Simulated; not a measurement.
# Re3B: a trial structure relaxed

Where does Re3B go from the start given, TiAl3 (D0_22) type (I4/mmm, No. 139)?

Computed with an electronic-structure code (DFT PBE, scalar-relativistic, plane waves, PAW, unless a step's input says otherwise).

## Step 1: The structure to begin with

It takes space group I4/mmm (No. 139, tetragonal). Conventional cell: a = 3.527 Å, b = 3.527 Å, c = 7.878 Å, α = 90.00°, β = 90.00°, γ = 90.00°. Around Re (site symmetry 4/mmm) lie 4 B at 2.49 Å and 8 Re at 2.64 Å. Around Re (site symmetry -4m2) lie 8 Re at 2.49 to 2.64 Å and 4 B at 2.64 Å. B (site symmetry 4/mmm) is surrounded by 12 Re at 2.49 to 2.64 Å.

Structure file:

```
CELL_PARAMETERS angstrom
-1.76333 1.76333 3.93888
1.76333 -1.76333 3.93888
1.76333 1.76333 -3.93888
ATOMIC_POSITIONS crystal
Re 0.50000 0.50000 0.00000
Re 0.25000 0.75000 0.50000
Re 0.75000 0.25000 0.50000
B 0.00000 0.00000 0.00000
```

## Step 2: Probe: one point at the start

Contents of input.yaml:

```yaml
crystal:
  lattice:
    - [-1.7633341636, 1.7633341636, 3.9388763135]
    - [1.7633341636, -1.7633341636, 3.9388763135]
    - [1.7633341636, 1.7633341636, -3.9388763135]
  atoms:
    - { symbol: Re, position: [0.5, 0.5, 0.0] }
    - { symbol: Re, position: [0.25, 0.75, 0.5] }
    - { symbol: Re, position: [0.75, 0.25, 0.5] }
    - { symbol: B, position: [0.0, 0.0, 0.0] }
basis:
  ecutwfc: 420
kpoints:
  mp_grid: { grid: [8, 8, 8] }
hamiltonian:
  xc: pbe
scf:
  occupations: { method: gaussian, width: 0.1 }
  lower_state_search: "off"
output:
  forces: true
  stress: true
  eigenvalues: true
```

Started as:

```sh
> dft run input.yaml --threads 1 --pin off --max-ram 2560MiB --backend cpu --events-out ev --progress --plain --runs-dir out
```

Standard output (excerpt; [...] marks lines left out):

```text
[...]
SCF converged after 6 iterations
Free energy (F): -32757.324055 eV
[...]
E sigma→0 (E₀):  -32757.317712 eV
Entropy (-TS):   -0.012685 eV (-3.171 meV/atom)
Fermi energy:    24.016705 eV
[...]
--- Forces (eV/Å), atoms counted from 1 ---
  atom   1  Re    -0.00000000    -0.00000000     0.00000000
  atom   2  Re    -0.00000000    -0.00000000     0.00000000
  atom   3  Re     0.00000000    -0.00000000     0.00000000
  atom   4  B     -0.00000000     0.00000000    -0.00000000
[...]
--- Stress (GPa, compression-positive) ---
       29.013799       0.000000       0.000000
        0.000000      29.013799       0.000000
        0.000000       0.000000      33.566511
  P = ⅓ Tr σ = 30.5314 GPa (305.314 kbar)
--- Band table (eV; the first three rows and the last of 59) ---
[...]
```

It took 2 s on 1 thread of Intel Xeon 6975P-C (Granite Rapids), shared host; peak memory 0.41 GiB.

Read-out: pressure 30.5 GPa, largest force 0.00 eV/Å, gap on this mesh none (metal). With stress or forces this large, a rough relaxation on a coarse mesh goes ahead of the careful one.

## Step 3: Coarse relaxation

input.yaml: that of step 2 with these lines changed.

```diff
@@ -13,3 +13,3 @@
 kpoints:
-  mp_grid: { grid: [8, 8, 8] }
+  mp_grid: { grid: [6, 6, 6] }
 hamiltonian:
@@ -23 +23,6 @@
   eigenvalues: true
+relax:
+  adjacent_minimum: "off"
+  f_tol: 0.04
+  max_steps: 70
+  cell: { stress_tol: 0.4 }
```

Started as:

```sh
> dft run input.yaml --threads 1 --pin off --max-ram 2560MiB --backend cpu --events-out ev --progress --plain --runs-dir out
```

Standard output:

```text
Warning: RAYON_NUM_THREADS=1 ignored (pool sized by the plan → 1); use --threads N
Engine: dft, x86_64-unknown-linux-gnu
Pseudopotentials: kind: paw
Pseudopotential: Re, paw, valence charge 15, recommended cutoff 420 eV (normal), Re.paw
Pseudopotential: B, paw, valence charge 3, recommended cutoff 420 eV (normal), B.paw
Functional definition: PBE
  parameter kappa = 0.804
  parameter beta = 0.06672455060314922
  exchange = pbe_x(kappa = kappa, mu = beta*pi^2/3)
  correlation = pbe_c(beta = beta)
Crystal: 4 atoms, lattice volume = 48.989 Å³
Basis set: ecut = 420 eV, 941 PW (Γ), exchange–correlation on 64×64×64 points (8 copies of the dense FFT grid, shifted against one another)
Bands: 29, of which v1, the nominal top of the filled ones, is band 24 counted from 1 (23 counted from 0)
Symmetry: 16 space group operations
Space group: I4/mmm (ITA 139), of the structure as read, at distance tolerance 3.7e-5 Å
k-points: 30 of 216
Non-local potential: Re, projectors of the file, l = 0: 3, l = 1: 2, l = 2: 2, l = 3: 1
Non-local potential: B, projectors of the file, l = 0: 2, l = 1: 2, l = 2: 1
PAW form: soft (Blöchl's): semilocal exchange-correlation on the pseudo side does not see the compensation charge
PAW one-centre angular grid: Re, 590 points (default); XC on 64 Gauss nodes
PAW one-centre angular grid: B, 110 points (default); XC on 64 Gauss nodes
Initial density: superposition of atomic densities (neutral atoms: chi_scale 0, normalization atom), corrected by the library's trained network
Initial wavefunctions: pseudopotential atomic-orbital guess
Functional: x = pbe(κ = 0.804, μ = 0.2195149727645171), c = pbe(β = 0.06672455060314922)
SCF iter   1: F=—  HF=-32757.338766 eV  |F-HF|=—  |Δ(HF+E_count)|=         —  Δρ=1.17e-2  dr2=8.80e-2  ethr=1.77e-3  ⟨swp⟩=5.2  Hψ=3367  notcnv=0
preconditioner: auto → Kerker (q_TF=auto, 2.719 Å⁻¹)  [metal: Δε(μ)=0.062 eV  Ē_g=6.379 eV  σ=0.100 eV  W_gap=0.33  n_scr=14 (ndim 8)  ℏωp=26.0 eV  f_vac=0.000  D(μ)=2.87/eV (n_scr^D=32)]
SCF iter   2: F=—  HF=-32757.332790 eV  |F-HF|=—  |Δ(HF+E_count)|=   5.98e-3  Δρ=6.09e-3  dr2=2.34e-2  ethr=1.83e-4  ⟨swp⟩=1.0  Hψ=1110  notcnv=0
SCF iter   3: F=—  HF=-32757.330789 eV  |F-HF|=—  |Δ(HF+E_count)|=   2.00e-3  Δρ=7.52e-4  dr2=2.39e-4  ethr=4.87e-5  ⟨swp⟩=1.8  Hψ=952  notcnv=0
SCF iter   4: F=—  HF=-32757.330727 eV  |F-HF|=—  |Δ(HF+E_count)|=   6.22e-5  Δρ=1.28e-4  dr2=8.96e-6  ethr=4.99e-7  ⟨swp⟩=2.1  Hψ=1219  notcnv=0
SCF iter   5: F=—  HF=-32757.330722 eV  |F-HF|=—  |Δ(HF+E_count)|=   5.15e-6  Δρ=2.73e-5  dr2=2.74e-7  ethr=1.87e-8  ⟨swp⟩=2.0  Hψ=1187  notcnv=0
SCF iter   6: F=-32757.330722 eV  HF=-32757.330722 eV  |F-HF|=1.09e-8  |Δ(HF+E_count)|=   1.97e-8  Δρ=6.57e-6  dr2=2.22e-8  ethr=2.08e-10  ⟨swp⟩=5.9  Hψ=3193  notcnv=0
SCF 1 converged in 6 iterations: F = -32757.330722 eV  dr2 = 2.22e-8
relax step   1: F+E_penalty+E_count = -32757.33072165 eV  Δ(F+E_penalty+E_count) = +0.000e0 eV  max|allowed force component| = 4.337e-18 eV/Å  Δτ_max = 0.0000 Å  P = +30.639 GPa  Ω = 48.989 Å³  (6 SCF iters, dr2 threshold 1.00e-7 eV, accepted)
Crystal: 4 atoms, lattice volume = 54.620 Å³
Basis set: ecut = 420 eV, 1041 PW (Γ), exchange–correlation on 64×64×64 points (8 copies of the dense FFT grid, shifted against one another)
Initial density: handed on by an earlier stage of this run
Initial wavefunctions: those handed on with the density
iter 1 solved again at ethr=3.31e-5 eV; its pass at ethr=3.10e-3 eV (dr2=1.59e-2 eV) is discarded
SCF iter   1: F=—  HF=-32757.656009 eV  |F-HF|=—  |Δ(HF+E_count)|=         —  Δρ=6.03e-3  dr2=1.60e-2  ethr=3.31e-5  ⟨swp⟩=2.3  Hψ=4634  notcnv=0
preconditioner: auto → Kerker (q_TF=auto, 2.670 Å⁻¹)  [metal: Δε(μ)=0.030 eV  Ē_g=5.649 eV  σ=0.100 eV  W_gap=0.17  n_scr=14 (ndim 8)  ℏωp=24.6 eV  f_vac=0.000  D(μ)=3.61/eV (n_scr^D=36)]
SCF iter   2: F=—  HF=-32757.654517 eV  |F-HF|=—  |Δ(HF+E_count)|=   1.49e-3  Δρ=3.37e-3  dr2=4.57e-3  ethr=3.31e-5  ⟨swp⟩=2.0  Hψ=1046  notcnv=0
SCF iter   3: F=—  HF=-32757.654055 eV  |F-HF|=—  |Δ(HF+E_count)|=   4.61e-4  Δρ=5.63e-4  dr2=1.54e-4  ethr=9.52e-6  ⟨swp⟩=2.0  Hψ=1207  notcnv=0
SCF iter   4: F=—  HF=-32757.654016 eV  |F-HF|=—  |Δ(HF+E_count)|=   3.91e-5  Δρ=1.03e-4  dr2=5.13e-6  ethr=3.21e-7  ⟨swp⟩=2.3  Hψ=1207  notcnv=0
iter 5 did not close the SCF: its close was put off for the readings that it lacked (scf_convergence_deferred on its scf_iter line)
SCF iter   5: F=-32757.654015 eV  HF=-32757.654015 eV  |F-HF|=7.08e-8  |Δ(HF+E_count)|=   1.08e-6  Δρ=1.65e-5  dr2=1.84e-7  ethr=1.07e-8  ⟨swp⟩=2.3  Hψ=1330  notcnv=0
SCF iter   6: F=-32757.654015 eV  HF=-32757.654015 eV  |F-HF|=1.43e-9  |Δ(HF+E_count)|=   3.89e-9  Δρ=4.27e-6  dr2=7.99e-9  ethr=3.84e-10  ⟨swp⟩=2.3  Hψ=2889  notcnv=0
SCF 2 converged in 6 iterations: F = -32757.654015 eV  dr2 = 7.99e-9
relax step   2: F+E_penalty+E_count = -32757.65401532 eV  Δ(F+E_penalty+E_count) = -3.233e-1 eV  max|allowed force component| = 2.819e-18 eV/Å  Δτ_max = 0.0000 Å  P = -9.143 GPa  Ω = 54.620 Å³  energy of the carried Pulay correction = -6.838e-3 eV  (6 SCF iters, dr2 threshold 4.00e-7 eV, accepted)
Crystal: 4 atoms, lattice volume = 53.256 Å³
Basis set: ecut = 420 eV, 1017 PW (Γ), exchange–correlation on 64×64×64 points (8 copies of the dense FFT grid, shifted against one another)
iter 1 solved again at ethr=4.63e-6 eV; its pass at ethr=3.10e-3 eV (dr2=2.22e-3 eV) is discarded
SCF iter   1: F=—  HF=-32757.705397 eV  |F-HF|=—  |Δ(HF+E_count)|=         —  Δρ=1.72e-3  dr2=2.19e-3  ethr=4.63e-6  ⟨swp⟩=1.5  Hψ=4209  notcnv=0
preconditioner: auto → Kerker (q_TF=auto, 2.681 Å⁻¹)  [metal: Δε(μ)=0.044 eV  Ē_g=5.826 eV  σ=0.100 eV  W_gap=0.24  n_scr=14 (ndim 8)  ℏωp=24.9 eV  f_vac=0.000  D(μ)=3.27/eV (n_scr^D=32)]
SCF iter   2: F=—  HF=-32757.705142 eV  |F-HF|=—  |Δ(HF+E_count)|=   2.55e-4  Δρ=9.36e-4  dr2=5.79e-4  ethr=4.56e-6  ⟨swp⟩=1.3  Hψ=879  notcnv=0
SCF iter   3: F=—  HF=-32757.705049 eV  |F-HF|=—  |Δ(HF+E_count)|=   9.31e-5  Δρ=1.51e-4  dr2=1.22e-5  ethr=1.21e-6  ⟨swp⟩=2.0  Hψ=1200  notcnv=0
SCF iter   4: F=—  HF=-32757.705044 eV  |F-HF|=—  |Δ(HF+E_count)|=   4.80e-6  Δρ=2.61e-5  dr2=3.08e-7  ethr=2.53e-8  ⟨swp⟩=2.1  Hψ=1192  notcnv=0
iter 5 did not close the SCF: its close was put off for the readings that it lacked (scf_convergence_deferred on its scf_iter line)
SCF iter   5: F=-32757.705044 eV  HF=-32757.705044 eV  |F-HF|=9.51e-9  |Δ(HF+E_count)|=   4.24e-8  Δρ=5.34e-6  dr2=1.94e-8  ethr=6.42e-10  ⟨swp⟩=2.1  Hψ=1279  notcnv=0
SCF iter   6: F=-32757.705044 eV  HF=-32757.705044 eV  |F-HF|=4.80e-10  |Δ(HF+E_count)|=   1.98e-9  Δρ=1.60e-6  dr2=1.27e-9  ethr=4.05e-11  ⟨swp⟩=2.1  Hψ=2509  notcnv=0
SCF 3 converged in 6 iterations: F = -32757.705044 eV  dr2 = 1.27e-9
relax step   3: F+E_penalty+E_count = -32757.70504440 eV  Δ(F+E_penalty+E_count) = -5.103e-2 eV  max|allowed force component| = 3.036e-18 eV/Å  Δτ_max = 0.0000 Å  P = -1.467 GPa  Ω = 53.256 Å³  energy of the carried Pulay correction = -5.253e-3 eV  (6 SCF iters, dr2 threshold 4.00e-7 eV, accepted)
Crystal: 4 atoms, lattice volume = 52.964 Å³
Basis set: ecut = 420 eV, 1029 PW (Γ), exchange–correlation on 64×64×64 points (8 copies of the dense FFT grid, shifted against one another)
iter 1 solved again at ethr=2.01e-6 eV; its pass at ethr=3.10e-3 eV (dr2=9.64e-4 eV) is discarded
SCF iter   1: F=—  HF=-32757.709986 eV  |F-HF|=—  |Δ(HF+E_count)|=         —  Δρ=1.18e-3  dr2=9.70e-4  ethr=2.01e-6  ⟨swp⟩=1.9  Hψ=4290  notcnv=0
preconditioner: auto → Kerker (q_TF=auto, 2.684 Å⁻¹)  [metal: Δε(μ)=0.057 eV  Ē_g=5.867 eV  σ=0.100 eV  W_gap=0.30  n_scr=14 (ndim 8)  ℏωp=25.0 eV  f_vac=0.000  D(μ)=3.02/eV (n_scr^D=32)]
SCF iter   2: F=—  HF=-32757.709881 eV  |F-HF|=—  |Δ(HF+E_count)|=   1.05e-4  Δρ=6.70e-4  dr2=2.83e-4  ethr=2.01e-6  ⟨swp⟩=1.0  Hψ=870  notcnv=0
SCF iter   3: F=—  HF=-32757.709830 eV  |F-HF|=—  |Δ(HF+E_count)|=   5.13e-5  Δρ=8.96e-5  dr2=3.59e-6  ethr=5.89e-7  ⟨swp⟩=2.0  Hψ=1015  notcnv=0
iter 4 did not close the SCF: its close was put off for the readings that it lacked (scf_convergence_deferred on its scf_iter line)
SCF iter   4: F=-32757.709829 eV  HF=-32757.709829 eV  |F-HF|=1.38e-8  |Δ(HF+E_count)|=   7.45e-7  Δρ=1.41e-5  dr2=6.38e-8  ethr=7.48e-9  ⟨swp⟩=2.2  Hψ=1209  notcnv=0
iter 5 did not close the SCF: its close was put off for the readings that it lacked (scf_convergence_deferred on its scf_iter line)
SCF iter   5: F=-32757.709829 eV  HF=-32757.709829 eV  |F-HF|=1.59e-9  |Δ(HF+E_count)|=   2.19e-9  Δρ=2.21e-6  dr2=3.27e-9  ethr=1.33e-10  ⟨swp⟩=2.5  Hψ=1403  notcnv=0
SCF iter   6: F=-32757.709829 eV  HF=-32757.709829 eV  |F-HF|=4.37e-11  |Δ(HF+E_count)|=  4.51e-10  Δρ=5.25e-7  dr2=1.35e-10  ethr=6.80e-12  ⟨swp⟩=1.1  Hψ=2143  notcnv=0
SCF 4 converged in 6 iterations: F = -32757.709829 eV  dr2 = 1.35e-10
relax step   4: F+E_penalty+E_count = -32757.70982923 eV  Δ(F+E_penalty+E_count) = -4.785e-3 eV  max|allowed force component| = 1.735e-18 eV/Å  Δτ_max = 0.0000 Å  P = +0.355 GPa  Ω = 52.964 Å³  energy of the carried Pulay correction = -4.909e-3 eV  (6 SCF iters, dr2 threshold 4.00e-7 eV, accepted)
Crystal: 4 atoms, lattice volume = 53.026 Å³
iter 1 solved again at ethr=1.10e-6 eV; its pass at ethr=3.10e-3 eV (dr2=5.29e-4 eV) is discarded
SCF iter   1: F=—  HF=-32757.711159 eV  |F-HF|=—  |Δ(HF+E_count)|=         —  Δρ=1.08e-3  dr2=5.61e-4  ethr=1.10e-6  ⟨swp⟩=2.5  Hψ=4570  notcnv=0
preconditioner: auto → Kerker (q_TF=auto, 2.683 Å⁻¹)  [metal: Δε(μ)=0.075 eV  Ē_g=5.867 eV  σ=0.100 eV  W_gap=0.37  n_scr=14 (ndim 8)  ℏωp=25.0 eV  f_vac=0.000  D(μ)=2.75/eV (n_scr^D=32)]
SCF iter   2: F=—  HF=-32757.711108 eV  |F-HF|=—  |Δ(HF+E_count)|=   5.09e-5  Δρ=6.42e-4  dr2=1.86e-4  ethr=1.10e-6  ⟨swp⟩=1.0  Hψ=870  notcnv=0
SCF iter   3: F=—  HF=-32757.711072 eV  |F-HF|=—  |Δ(HF+E_count)|=   3.63e-5  Δρ=6.44e-5  dr2=1.51e-6  ethr=3.87e-7  ⟨swp⟩=1.8  Hψ=952  notcnv=0
iter 4 did not close the SCF: its close was put off for the readings that it lacked (scf_convergence_deferred on its scf_iter line)
SCF iter   4: F=-32757.711071 eV  HF=-32757.711071 eV  |F-HF|=7.24e-9  |Δ(HF+E_count)|=   3.40e-7  Δρ=1.15e-5  dr2=3.91e-8  ethr=3.16e-9  ⟨swp⟩=2.1  Hψ=1223  notcnv=0
iter 5 did not close the SCF: its close was put off for the readings that it lacked (scf_convergence_deferred on its scf_iter line)
SCF iter   5: F=-32757.711071 eV  HF=-32757.711071 eV  |F-HF|=2.76e-10  |Δ(HF+E_count)|=  2.29e-10  Δρ=1.69e-6  dr2=1.13e-9  ethr=8.14e-11  ⟨swp⟩=2.1  Hψ=1127  notcnv=0
SCF iter   6: F=-32757.711071 eV  HF=-32757.711071 eV  |F-HF|=2.91e-11  |Δ(HF+E_count)|=  1.35e-10  Δρ=3.63e-7  dr2=6.10e-11  ethr=2.35e-12  ⟨swp⟩=1.1  Hψ=2251  notcnv=0
SCF 5 converged in 6 iterations: F = -32757.711071 eV  dr2 = 6.10e-11
relax step   5: F+E_penalty+E_count = -32757.71107139 eV  Δ(F+E_penalty+E_count) = -1.242e-3 eV  max|allowed force component| = 1.735e-18 eV/Å  Δτ_max = 0.0000 Å  P = +0.047 GPa  Ω = 53.026 Å³  energy of the carried Pulay correction = -4.985e-3 eV  (6 SCF iters, dr2 threshold 4.00e-7 eV, accepted)
Basis set: ecut = 420 eV, 1029 PW (Γ), exchange–correlation on 72×72×72 points (8 copies of the dense FFT grid, shifted against one another)
Initial wavefunctions: pseudopotential atomic-orbital guess (no wavefunctions were taken with the density)
iter 1 solved again at ethr=6.47e-8 eV; its pass at ethr=3.10e-3 eV (dr2=3.10e-5 eV) is discarded
SCF iter   1: F=—  HF=-32757.716597 eV  |F-HF|=—  |Δ(HF+E_count)|=         —  Δρ=2.98e-4  dr2=6.15e-6  ethr=6.47e-8  ⟨swp⟩=3.1  Hψ=5329  notcnv=0
preconditioner: auto → Kerker (q_TF=auto, 2.683 Å⁻¹)  [metal: Δε(μ)=0.073 eV  Ē_g=5.867 eV  σ=0.100 eV  W_gap=0.36  n_scr=14 (ndim 8)  ℏωp=25.0 eV  f_vac=0.000  D(μ)=2.78/eV (n_scr^D=32)]
SCF iter   2: F=—  HF=-32757.716606 eV  |F-HF|=—  |Δ(HF+E_count)|=   8.34e-6  Δρ=1.56e-4  dr2=1.57e-6  ethr=1.28e-8  ⟨swp⟩=2.2  Hψ=1556  notcnv=0
SCF iter   3: F=—  HF=-32757.716609 eV  |F-HF|=—  |Δ(HF+E_count)|=   2.88e-6  Δρ=9.59e-6  dr2=1.54e-8  ethr=3.27e-9  ⟨swp⟩=2.1  Hψ=1558  notcnv=0
iter 4 did not close the SCF: its close was put off for the readings that it lacked (scf_convergence_deferred on its scf_iter line)
SCF iter   4: F=-32757.716609 eV  HF=-32757.716609 eV  |F-HF|=7.28e-11  |Δ(HF+E_count)|=   1.02e-8  Δρ=1.17e-6  dr2=4.12e-10  ethr=3.21e-11  ⟨swp⟩=2.0  Hψ=1210  notcnv=0
iter 5 did not close the SCF: its close was put off for the readings that it lacked (scf_convergence_deferred on its scf_iter line)
SCF iter   5: F=-32757.716609 eV  HF=-32757.716609 eV  |F-HF|=3.64e-12  |Δ(HF+E_count)|=  3.64e-11  Δρ=1.41e-7  dr2=7.62e-12  ethr=1.00e-12  ⟨swp⟩=2.4  Hψ=1396  notcnv=0
SCF iter   6: F=-32757.716609 eV  HF=-32757.716609 eV  |F-HF|=1.09e-11  |Δ(HF+E_count)|=  1.09e-11  Δρ=2.08e-8  dr2=1.10e-13  ethr=1.00e-12  ⟨swp⟩=1.0  Hψ=1860  notcnv=0
SCF 6 converged in 6 iterations: F = -32757.716609 eV  dr2 = 1.10e-13
relax step   6: F+E_penalty+E_count = -32757.71660860 eV  Δ(F+E_penalty+E_count) = -5.537e-3 eV  max|allowed force component| = 1.735e-18 eV/Å  Δτ_max = 0.0000 Å  P = +0.083 GPa  Ω = 53.026 Å³  stress off target by 9.73e-2 GPa  SCF on the basis re-selected at this cell (its energy is not comparable with the rows above)  (6 SCF iters)
basis re-selected at this cell: Δ(F+E_penalty+E_count) = -5.537e-3 eV, ΔP = +0.036 GPa vs the last step (what re-selecting the basis moved, of the pressure what is left beyond the Pulay correction that the steps carried, after the strain that the cell walked since its last selection, with what the two solves' SCF thresholds leave and, on support functions, any second-order correction that the steps lacked; it is no measure of the basis error at this ecutwfc). The dense FFT grid was sized anew with the basis: this SCF ran on 36×36×36 points, the steps before it on 32×32×32, so part of this shift can come from that change (see relax.cell in the input reference). This SCF's stress stands 9.73e-2 GPa from its target on what of the cell is left free (relax.cell.stress_tol is 4.00e-1 GPa) and its largest allowed force component is 1.73e-18 eV/Å (relax.f_tol is 4.00e-2 eV/Å): within both
SCF converged after 6 iterations
Free energy (F): -32757.716609 eV
Harris-Foulkes:  -32757.716609 eV  (|F-HF|=1.09e-11)
Internal energy: -32757.702707 eV  (E = F + TS)
E sigma→0 (E₀):  -32757.709658 eV
Entropy (-TS):   -0.013901 eV (-3.475 meV/atom)
Fermi energy:    22.030798 eV
--- Per-component energies (eV) ---
  E_band       = -287.374866
  E_kinetic    = 1669.721281
  E_local      = -2798.823660  (includes V_loc(G=0)·N_el)
  E_nonlocal   = 159.598564
  E_hartree    = 1031.961203
  E_xc         = -1242.239398
  E_vxc        = -948.228642  (∫ρ·V_xc dr)
  E_paw        = -26056.321887  (= ΣΔE_a)
  E_vpaw       = -433.564594  (= ΣTr[D̂ρ^β])
  E_aug_tail   = -0.000220  (compensation charges beyond the density's cutoff)
  E_ewald      = -5521.598591
  E_smearing   = -0.013901  (= −TS)
  E_closure    = 0.000000  (closes the sum)
  Σ components = -32757.716609   (vs F -32757.716609, Δ=0.00e0)
--- Forces (eV/Å), atoms counted from 1 ---
  atom   1  Re     0.00000000     0.00000000    -0.00000000
  atom   2  Re     0.00000000    -0.00000000     0.00000000
  atom   3  Re     0.00000000    -0.00000000     0.00000000
  atom   4  B      0.00000000     0.00000000     0.00000000
  max |Σ_I F_I| component: 3.47e-18 eV/Å
--- Stress (GPa, compression-positive) ---
        0.097296      -0.000000      -0.000000
       -0.000000       0.097296      -0.000000
        0.000000       0.000000       0.055615
  P = ⅓ Tr σ = 0.0834 GPa (0.834 kbar)
--- Band table (eV; the first three rows and the last of 30) ---
  k-point 0: bands = ["-58.4562", "-58.2177", "-58.1861", "-20.9287", "-20.9287", "-20.8236", "-20.1033", "-20.1033", "-20.0961", "-19.7982", "-19.6598", "-19.6598", "10.4216", "14.6498", "14.9418", "16.0759", "17.4927", "17.4927", "18.8413", "19.6119", "19.6119", "20.2717", "20.7861", "21.6702", "22.0994", "23.9466", "23.9466", "24.6245", "24.6245"]
  k-point 1: bands = ["-58.4259", "-58.2456", "-58.1878", "-21.0371", "-20.6919", "-20.6070", "-20.2990", "-20.1818", "-19.9678", "-19.9396", "-19.8297", "-19.6348", "11.2454", "15.1784", "15.7761", "16.2639", "16.9841", "17.9036", "18.6971", "19.0008", "19.2773", "19.4757", "20.9915", "21.7310", "22.1979", "23.3479", "24.0739", "24.2630", "25.3990"]
  k-point 2: bands = ["-58.3629", "-58.3012", "-58.1932", "-21.1798", "-20.7906", "-20.4756", "-20.4529", "-20.0877", "-19.9408", "-19.9289", "-19.8338", "-19.5907", "12.9667", "14.5280", "16.8545", "16.8978", "16.9853", "17.7263", "18.4660", "18.6055", "19.2397", "19.6452", "20.6971", "21.6311", "22.3975", "22.7605", "23.4451", "24.8648", "24.9616"]
  k-point 29: bands = ["-58.4427", "-58.2178", "-58.2000", "-20.9793", "-20.9793", "-20.4268", "-20.2258", "-20.0894", "-20.0072", "-20.0072", "-19.7004", "-19.7004", "12.3385", "13.2829", "14.5212", "16.2933", "16.5987", "16.5987", "17.0061", "18.5892", "21.0925", "21.1874", "21.1874", "21.7735", "23.4704", "23.4704", "24.6487", "24.6487", "25.6249"]
--- Relaxed structure (5 steps of the walk, 5 accepted, 1 SCFs on fresh bases) ---
  F+E_penalty+E_count = -32757.71660860 eV   max|allowed force component| = 1.735e-18 eV/Å   (the final SCF, on the basis selected at the relaxed cell)
  cell:  # Å, volume = 53.0256 Å³
    - [-1.7875958721018357, 1.7875958721018357, 4.148458280422716]
    - [1.7875958721018357, -1.7875958721018357, 4.148458280422716]
    - [1.7875958721018357, 1.7875958721018357, -4.148458280422716]
  atoms:
    - { symbol: Re, position: [0.49999999999999994, 0.49999999999999994, 8.495031768998888e-35] }
    - { symbol: Re, position: [0.24999999999999994, 0.7500000000000001, 0.5000000000000001] }
    - { symbol: Re, position: [0.7500000000000001, 0.24999999999999994, 0.5000000000000001] }
    - { symbol: B, position: [2.1982100916052728e-35, 1.5050868170652602e-34, 1.7631073696817623e-34] }
```

Run time: 7.9 s. Hardware: 1 thread of Intel Xeon 6975P-C (Granite Rapids), shared host; peak memory 0.42 GiB.

The steps of the relaxation:

| step | energy from step 1 (eV/cell) | largest force component (eV/Å) | pressure (GPa) | volume (Å³) |
| --- | --- | --- | --- | --- |
| 1 | 0.0000 | 0.0000 | 30.64 | 48.99 |
| 2 | -0.3233 | 0.0000 | -9.14 | 54.62 |
| 3 | -0.3743 | 0.0000 | -1.47 | 53.26 |
| 4 | -0.3791 | 0.0000 | 0.36 | 52.96 |
| 5 | -0.3803 | 0.0000 | 0.05 | 53.03 |
| 6 | -0.3859 | 0.0000 | 0.08 | 53.03 |

Step 1 is the start. Step 6 repeats the geometry before it on a plane-wave basis chosen anew for that cell, so its energy need not be comparable with the rows above.

Lengths and angles in the start's conventional setting:

|  | before | after | change |
| --- | --- | --- | --- |
| a (Å) | 3.527 | 3.575 | +1.4 % |
| b (Å) | 3.527 | 3.575 | +1.4 % |
| c (Å) | 7.878 | 8.297 | +5.3 % |
| volume (Å³/atom) | 12.25 | 13.26 | +8.2 % |
| shortest distance (Å) | 2.494 | 2.528 | +1.4 % |
| space group (0.01 Å) | I4/mmm | I4/mmm | same |

The run keeps the 16 symmetry operations of the start, so it could not have lowered the symmetry.

(Part 1 of 2 ends here.)
